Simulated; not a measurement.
# CuSn3: one candidate of a structure search

The task: take a trial cell of CuSn3 to zero force and stress.

Method: DFT PBE, scalar-relativistic, plane waves, PAW.

1 further run of the same task is left out (it didn't finish).

## (1) The system as given

The structure is tetragonal, space group P4/mmm (No. 123). The conventional cell has a = 3.249 Å, b = 3.249 Å, c = 9.189 Å, α = 90.00°, β = 90.00°, γ = 90.00°. Around Cu (site symmetry 4/mmm) lie 8 Sn at 3.25 Å and 4 Cu at 3.25 Å. Sn (site symmetry 4/mmm) is surrounded by 12 Sn at 3.25 Å. Sn (site symmetry 4mm) is surrounded by 4 Cu at 3.25 Å and 8 Sn at 3.25 Å.

As a file:

```xyz
4
Lattice="3.2488 0.0000 0.0000 0.0000 3.2488 0.0000 0.0000 0.0000 9.1891" Properties=species:S:1:pos:R:3 pbc="T T T"
Cu    0.0000    0.0000    4.5946
Sn    0.0000    0.0000    0.0000
Sn    1.6244    1.6244    2.2973
Sn    1.6244    1.6244    6.8918
```

The start is an ordering of an alloy on its end members' structure types: elements ordered on the sites of the Cu type, Cu/Sn on Cu (P4/mmm, No. 123).

## (2) A first look at the guess

Input file input.yaml:

```yaml
crystal:
  lattice:
    - [3.24883798, 0.0, 0.0]
    - [0.0, 3.24883798, 0.0]
    - [0.0, 0.0, 9.18910146]
  atoms:
    - { symbol: Cu, position: [0.0, 0.0, 0.5] }
    - { symbol: Sn, position: [0.0, 0.0, 0.0] }
    - { symbol: Sn, position: [0.5, 0.5, 0.25] }
    - { symbol: Sn, position: [0.5, 0.5, 0.75] }
basis:
  ecutwfc: 420
kpoints:
  mp_grid: { grid: [6, 6, 2] }
hamiltonian:
  xc: pbe
scf:
  occupations: { method: gaussian, width: 0.1 }
  lower_state_search: "off"
output:
  forces: true
  stress: true
  eigenvalues: true
```

The run is started by

```sh
> dft run input.yaml --threads 1 --pin off --max-ram 2560MiB --backend cpu --events-out ev --progress --plain --runs-dir out
```

The program printed, shortened:

```text
Warning: RAYON_NUM_THREADS=1 ignored (pool sized by the plan → 1); use --threads N
[...]
Pseudopotentials: kind: paw
Pseudopotential: Cu, paw, valence charge 19, recommended cutoff 420 eV (normal), Cu.paw
Pseudopotential: Sn, paw, valence charge 14, recommended cutoff 420 eV (normal), Sn.paw
Functional definition: PBE
[...]
Crystal: 4 atoms, lattice volume = 96.990 Å³
Basis set: ecut = 420 eV, 1887 PW (Γ), exchange–correlation on 48×48×128 points (8 copies of the dense FFT grid, shifted against one another)
Bands: 37, of which v1, the nominal top of the filled ones, is band 31 counted from 1 (30 counted from 0)
Symmetry: 16 space group operations
Space group: P4/mmm (ITA 123), of the structure as read, at distance tolerance 4.6e-5 Å
[...]
SCF converged after 8 iterations
Free energy (F): -24696.517789 eV
[...]
E sigma→0 (E₀):  -24696.508554 eV
Entropy (-TS):   -0.018469 eV (-4.617 meV/atom)
Fermi energy:    11.030551 eV
[...]
--- Forces (eV/Å), atoms counted from 1 ---
  atom   1  Cu     0.00000000     0.00000000     0.00000000
  atom   2  Sn    -0.00000000    -0.00000000     0.00000000
  atom   3  Sn     0.00000000     0.00000000     1.44991342
  atom   4  Sn     0.00000000     0.00000000    -1.44991342
[...]
--- Stress (GPa, compression-positive) ---
       -0.178696       0.000000       0.000000
        0.000000      -0.178696       0.000000
        0.000000       0.000000       0.358547
  P = ⅓ Tr σ = 0.0004 GPa (0.004 kbar)
--- Band table (eV; the first three rows and the last of 20) ---
[...]
```

It took 4.5 s on 1 thread of Intel Xeon at 2.70GHz, shared host; peak memory 0.4 GiB.

The probe gives pressure 0.0 GPa, largest force 1.45 eV/Å, gap on this mesh none (metal). A cheap, loose relaxation comes first.

[end of part 1 of 3]
